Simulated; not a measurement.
**BiP (wurtzite): response to moved atoms and strain**

Aim: move atoms of BiP (wurtzite) or strain its cell, and read the forces, the stress and the rise in energy. The start comes from a prototype table, not from a measured structure.

Computed with an electronic-structure code (DFT PBE, scalar-relativistic, plane waves, PAW, unless a step's input says otherwise).

1 further run of the same task is left out (set aside as unsound or not needed). Runs told in other sessions of the task aren't counted.

## 1. The starting structure

It takes space group P6_3mc (No. 186, hexagonal). The conventional cell has a = 4.905 Å, b = 4.905 Å, c = 6.174 Å, α = 90.00°, β = 90.00°, γ = 120.00°. Bi (site symmetry 3m) is surrounded by 4 P at 2.71 to 2.86 Å. P (site symmetry 3m) is surrounded by 4 Bi at 2.71 to 2.86 Å.

Structure file:

```cif
data_structure
_symmetry_space_group_name_H-M 'P 1'
_symmetry_Int_Tables_number 1
_cell_length_a 4.9048
_cell_length_b 4.9048
_cell_length_c 6.1737
_cell_angle_alpha 90.000
_cell_angle_beta 90.000
_cell_angle_gamma 120.000
_cell_volume 128.62
loop_
_atom_site_label
_atom_site_type_symbol
_atom_site_fract_x
_atom_site_fract_y
_atom_site_fract_z
_atom_site_occupancy
Bi1 Bi 0.66667 0.33333 0.03177 1
Bi2 Bi 0.33333 0.66667 0.53177 1
P1 P 0.66667 0.33333 0.59343 1
P2 P 0.33333 0.66667 0.09343 1
```

An earlier run at PBE left this cell at 32.156 Å³/atom and 0.00 GPa (8×8×6 mesh).

The changes: atom 3 (P) moved 0.12 Å along z; atom 2 (Bi) moved 0.08 Å along z; strain e2 = +0.03, atoms carried along; strain e1 = +0.01, atoms carried along; all atoms moved at random (σ = 0.15 Å), cell strained at random (1 %); all atoms moved at random (σ = 0.06 Å), cell strained at random (1 %).

## 2. Atom 3 (P) moved 0.12 Å along z

The input, input.yaml:

```yaml
crystal:
  lattice:
    - [4.9048130777, 0.0, 0.0]
    - [-2.4524065388, 4.2476927261, 0.0]
    - [0.0, 0.0, 6.1737119889]
  atoms:
    - { symbol: Bi, position: [0.6666666667, 0.3333333333, 0.0317686379] }
    - { symbol: Bi, position: [0.3333333333, 0.6666666667, 0.5317686379] }
    - { symbol: P, position: [0.6666666667, 0.3333333333, 0.6128686148] }
    - { symbol: P, position: [0.3333333333, 0.6666666667, 0.0934313621] }
basis:
  ecutwfc: 420
  ecutrho_ratio: 4
kpoints:
  mp_grid: { grid: [8, 8, 6] }
hamiltonian:
  xc: pbe
scf:
  occupations: { method: gaussian, width: 0.05 }
output:
  forces: true
  stress: true
  eigenvalues: true
  write_density: true
  write_potential: true
  elf: true
  volumetric_format: npy
```

Started as:

```
dft run input.yaml --threads 2 --pin off --max-ram 2662MiB --backend cpu --events-out ev --progress --plain --runs-dir out
```

What it wrote (excerpt; [...] marks lines left out):

```text
Warning: RAYON_NUM_THREADS=2 ignored (pool sized by the plan → 2); use --threads N
[...]
Pseudopotentials: kind: paw
Pseudopotential: Bi, paw, valence charge 15, recommended cutoff 420 eV (normal), Bi.paw
Pseudopotential: P, paw, valence charge 5, recommended cutoff 420 eV (normal), P.paw
Functional definition: PBE
[...]
Crystal: 4 atoms, lattice volume = 128.624 Å³
Basis set: ecut = 420 eV, 2499 PW (Γ), exchange–correlation on 72×72×90 points (8 copies of the dense FFT grid, shifted against one another)
Bands: 24, of which v1, the nominal top of the filled ones, is band 20 counted from 1 (19 counted from 0)
Symmetry: 6 space group operations
Space group: P3m1 (ITA 156), of the structure as read, at distance tolerance 5.0e-5 Å
k-points: 50 of 384 (time reversal used)
[...]
SCF iter   1: F=—  HF=-26303.659276 eV  |F-HF|=—  |Δ(HF+E_count)|=         —  Δρ=2.40e-3  dr2=1.23e-2  ethr=1.77e-3  ⟨swp⟩=6.8  Hψ=6086  notcnv=0
[...]
SCF iter   7: F=-26303.655152 eV  HF=-26303.655151 eV  |F-HF|=1.54e-7  |Δ(HF+E_count)|=   2.11e-6  Δρ=5.16e-6  dr2=4.32e-8  ethr=2.50e-10  ⟨swp⟩=11.6  Hψ=11819  notcnv=0
[...]
SCF converged after 7 iterations
Free energy (F): -26303.655152 eV
[...]
E sigma→0 (E₀):  -26303.655048 eV
Entropy (-TS):   -0.000207 eV (-0.052 meV/atom)
Fermi energy:    7.195721 eV
[...]
--- Forces (eV/Å), atoms counted from 1 ---
  atom   1  Bi    -0.00000000    -0.00000000     0.66107970
  atom   2  Bi     0.00000000     0.00000000     0.04329028
  atom   3  P      0.00000000    -0.00000000    -0.83940778
  atom   4  P      0.00000000     0.00000000     0.13505557
[...]
--- Stress (GPa, compression-positive) ---
       -0.060558       0.000000       0.000000
        0.000000      -0.060558       0.000000
        0.000000       0.000000       2.100287
  P = ⅓ Tr σ = 0.6597 GPa (6.597 kbar)
--- Band table (eV; the first three rows and the last of 50) ---
  k-point 0: bands = ["-16.1566", "-16.1566", "-16.1510", "-16.1318", "-16.1318", "-16.0943", "-16.0787", "-16.0787", "-16.0520", "-16.0520", "-6.2964", "-3.9937", "-2.2112", "0.9126", "2.5375", "3.5272", "3.5272", "5.1016", "5.3236", "5.3236", "7.2454", "7.2454", "9.4431", "9.4431"]
[...]
```

It took 8.6 s on 2 threads of Arm Neoverse V2, shared host; peak memory 0.42 GiB.

Read off: volume 32.156 Å³/atom, pressure 0.66 GPa, mesh gap 0.11 eV.

Forces on the atoms, as numbers:

| atom | x (eV/Å) | y (eV/Å) | z (eV/Å) |
| --- | --- | --- | --- |
| Bi1 | 0.000 | 0.000 | 0.661 |
| Bi2 | 0.000 | 0.000 | 0.043 |
| P3 | 0.000 | 0.000 | -0.839 |
| P4 | 0.000 | 0.000 | 0.135 |

Density in a lattice plane of the grid's cell (edges 4.90 and 6.17 Å, at 0.333 of the third edge), which holds Bi and P.

Ten even steps from ' ' (0.03 e/Å³) to '@' (7.39 e/Å³):
```
                    ..::++**++==::      
                        ..::....        
                                        
                                        
                                        
                                        
                                        
                                        
                                        
                                        
                                        
                                        
                                        
                                        
                                        
                                        
                      ..::--::::..      
                    ..--**##**++::      
                    ::++%%@@@@##==..    
                    ::++%%@@@@##--..    
```
Columns run along the first of these edges and rows up along the second, over one cell in 20 and 20 even steps from the bottom left corner. Atoms in the plane (fractional): Bi at (0.67, 0.03), P at (0.67, 0.61).

ELF in the same plane.

Values, 12 rows by 10 columns:
```
0.15 0.18 0.20 0.15 0.25 0.37 0.38 0.35 0.40 0.29
0.07 0.04 0.04 0.06 0.17 0.37 0.47 0.47 0.42 0.24
0.14 0.07 0.07 0.10 0.33 0.67 0.82 0.84 0.74 0.46
0.27 0.21 0.23 0.23 0.55 0.78 0.30 0.16 0.75 0.68
0.32 0.31 0.34 0.30 0.61 0.84 0.14 0.02 0.81 0.74
0.27 0.31 0.34 0.27 0.47 0.81 0.82 0.77 0.84 0.61
0.15 0.22 0.24 0.17 0.19 0.46 0.67 0.69 0.56 0.26
0.07 0.13 0.15 0.09 0.06 0.08 0.13 0.14 0.10 0.06
0.12 0.24 0.27 0.16 0.11 0.25 0.41 0.43 0.32 0.14
0.25 0.43 0.47 0.31 0.28 0.43 0.50 0.50 0.47 0.34
0.32 0.52 0.56 0.39 0.36 0.44 0.16 0.12 0.41 0.38
0.28 0.43 0.48 0.32 0.34 0.43 0.10 0.11 0.37 0.37
```
Columns run along the first of these edges and rows up along the second, over one cell in 10 and 12 even steps from the bottom left corner. Atoms in the plane (fractional): Bi at (0.67, 0.03), P at (0.67, 0.61).

Both are smooth fields of the valence electrons: close to the nuclei they are not physical.

Outside the cores ELF peaks at 0.88 in the shell around P, 0.8 Å from P.

## 3. Atom 2 (Bi) moved 0.08 Å along z

The input, input.yaml:

```yaml
crystal:
  lattice:
    - [4.9048130777, 0.0, 0.0]
    - [-2.4524065388, 4.2476927261, 0.0]
    - [0.0, 0.0, 6.1737119889]
  atoms:
    - { symbol: Bi, position: [0.6666666667, 0.3333333333, 0.0317686379] }
    - { symbol: Bi, position: [0.3333333333, 0.6666666667, 0.5447268064] }
    - { symbol: P, position: [0.6666666667, 0.3333333333, 0.5934313621] }
    - { symbol: P, position: [0.3333333333, 0.6666666667, 0.0934313621] }
basis:
  ecutwfc: 420
  ecutrho_ratio: 4
kpoints:
  mp_grid: { grid: [8, 8, 6] }
hamiltonian:
  xc: pbe
scf:
  occupations: { method: gaussian, width: 0.05 }
output:
  forces: true
  stress: true
  eigenvalues: true
```

Started as:

```
dft run input.yaml --threads 2 --pin off --max-ram 2662MiB --backend cpu --events-out ev --progress --plain --runs-dir out
```

What it wrote (excerpt; [...] marks lines left out):

```text
Warning: RAYON_NUM_THREADS=2 ignored (pool sized by the plan → 2); use --threads N
[...]
Pseudopotentials: kind: paw
Pseudopotential: Bi, paw, valence charge 15, recommended cutoff 420 eV (normal), Bi.paw
Pseudopotential: P, paw, valence charge 5, recommended cutoff 420 eV (normal), P.paw
Functional definition: PBE
[...]
Crystal: 4 atoms, lattice volume = 128.624 Å³
Basis set: ecut = 420 eV, 2499 PW (Γ), exchange–correlation on 72×72×90 points (8 copies of the dense FFT grid, shifted against one another)
Bands: 24, of which v1, the nominal top of the filled ones, is band 20 counted from 1 (19 counted from 0)
Symmetry: 6 space group operations
Space group: P3m1 (ITA 156), of the structure as read, at distance tolerance 5.0e-5 Å
k-points: 50 of 384 (time reversal used)
[...]
SCF iter   1: F=—  HF=-26303.688862 eV  |F-HF|=—  |Δ(HF+E_count)|=         —  Δρ=2.53e-3  dr2=1.53e-2  ethr=1.77e-3  ⟨swp⟩=6.8  Hψ=6085  notcnv=0
[...]
SCF iter   8: F=-26303.684357 eV  HF=-26303.684357 eV  |F-HF|=1.87e-8  |Δ(HF+E_count)|=   4.36e-7  Δρ=2.21e-6  dr2=9.56e-9  ethr=2.50e-10  ⟨swp⟩=7.3  Hψ=6024  notcnv=0
[...]
SCF converged after 8 iterations
Free energy (F): -26303.684357 eV
[...]
E sigma→0 (E₀):  -26303.684352 eV
Entropy (-TS):   -0.000011 eV (-0.003 meV/atom)
Fermi energy:    7.233603 eV
[...]
--- Forces (eV/Å), atoms counted from 1 ---
  atom   1  Bi    -0.00000000    -0.00000000     0.13994936
  atom   2  Bi     0.00000000     0.00000000    -0.41017515
  atom   3  P     -0.00000000    -0.00000000     0.01543205
  atom   4  P      0.00000000     0.00000000     0.25480438
[...]
--- Stress (GPa, compression-positive) ---
        0.026467       0.000000       0.000000
        0.000000       0.026467       0.000000
        0.000000       0.000000      -0.930770
  P = ⅓ Tr σ = -0.2926 GPa (-2.926 kbar)
--- Band table (eV; the first three rows and the last of 50) ---
[... band rows left out ...]
[...]
```

Run time: 6.2 s. Hardware: 2 threads of Arm Neoverse V2, shared host; peak memory 0.41 GiB.

This gives: volume 32.156 Å³/atom, pressure -0.29 GPa, mesh gap 0.21 eV.

Forces on the atoms, as numbers:

| atom | x (eV/Å) | y (eV/Å) | z (eV/Å) |
| --- | --- | --- | --- |
| Bi1 | 0.000 | 0.000 | 0.140 |
| Bi2 | 0.000 | 0.000 | -0.410 |
| P3 | 0.000 | 0.000 | 0.015 |
| P4 | 0.000 | 0.000 | 0.255 |

## 4. Strain e2 = +0.03, atoms carried along

Edit input.yaml of step 3 so:

```diff
@@ -3,3 +3,3 @@
     - [4.9048130777, 0.0, 0.0]
-    - [-2.4524065388, 4.2476927261, 0.0]
+    - [-2.4524065388, 4.3751235079, 0.0]
     - [0.0, 0.0, 6.1737119889]
@@ -7,3 +7,3 @@
     - { symbol: Bi, position: [0.6666666667, 0.3333333333, 0.0317686379] }
-    - { symbol: Bi, position: [0.3333333333, 0.6666666667, 0.5447268064] }
+    - { symbol: Bi, position: [0.3333333333, 0.6666666667, 0.5317686379] }
     - { symbol: P, position: [0.6666666667, 0.3333333333, 0.5934313621] }
```

Started as:

```
dft run input.yaml --threads 2 --pin off --max-ram 2662MiB --backend cpu --events-out ev --progress --plain --runs-dir out
```

What it wrote (excerpt; [...] marks lines left out):

```text
Warning: RAYON_NUM_THREADS=2 ignored (pool sized by the plan → 2); use --threads N
[...]
Pseudopotentials: kind: paw
Pseudopotential: Bi, paw, valence charge 15, recommended cutoff 420 eV (normal), Bi.paw
Pseudopotential: P, paw, valence charge 5, recommended cutoff 420 eV (normal), P.paw
Functional definition: PBE
[...]
Crystal: 4 atoms, lattice volume = 132.483 Å³
Basis set: ecut = 420 eV, 2611 PW (Γ), exchange–correlation on 72×72×90 points (8 copies of the dense FFT grid, shifted against one another)
Bands: 24, of which v1, the nominal top of the filled ones, is band 20 counted from 1 (19 counted from 0)
Symmetry: 4 space group operations
Space group: Cmc21 (ITA 36), of the structure as read, at distance tolerance 5.1e-5 Å
k-points: 84 of 384 (time reversal used)
[...]
SCF iter   1: F=—  HF=-26303.681722 eV  |F-HF|=—  |Δ(HF+E_count)|=         —  Δρ=2.18e-3  dr2=1.03e-2  ethr=1.77e-3  ⟨swp⟩=6.5  Hψ=10197  notcnv=0
[...]
SCF iter   7: F=-26303.678636 eV  HF=-26303.678636 eV  |F-HF|=2.07e-7  |Δ(HF+E_count)|=   2.24e-6  Δρ=5.03e-6  dr2=3.56e-8  ethr=2.50e-10  ⟨swp⟩=5.3  Hψ=11506  notcnv=0
[...]
SCF converged after 7 iterations
Free energy (F): -26303.678636 eV
[...]
E sigma→0 (E₀):  -26303.678615 eV
Entropy (-TS):   -0.000041 eV (-0.010 meV/atom)
Fermi energy:    6.803066 eV
[...]
--- Forces (eV/Å), atoms counted from 1 ---
  atom   1  Bi    -0.00000000    -0.04583008     0.00121434
  atom   2  Bi     0.00000000     0.04583008     0.00121434
  atom   3  P     -0.00000000    -0.03687215    -0.00120778
  atom   4  P      0.00000000     0.03687215    -0.00120778
[...]
--- Stress (GPa, compression-positive) ---
       -1.828662      -0.000000       0.000000
       -0.000000      -1.844862       0.000000
        0.000000       0.000000      -0.339106
  P = ⅓ Tr σ = -1.3375 GPa (-13.375 kbar)
--- Band table (eV; the first three rows and the last of 84) ---
[... band rows left out ...]
[...]
```

Wall time 10 s (2 threads of Arm Neoverse V2, shared host); peak memory 0.48 GiB.

This gives: volume 33.121 Å³/atom, pressure -1.34 GPa, mesh gap 0.15 eV.

Forces on the atoms, as numbers:

| atom | x (eV/Å) | y (eV/Å) | z (eV/Å) |
| --- | --- | --- | --- |
| Bi1 | 0.000 | -0.046 | 0.001 |
| Bi2 | 0.000 | 0.046 | 0.001 |
| P3 | 0.000 | -0.037 | -0.001 |
| P4 | 0.000 | 0.037 | -0.001 |

[end of part 1 of 2]
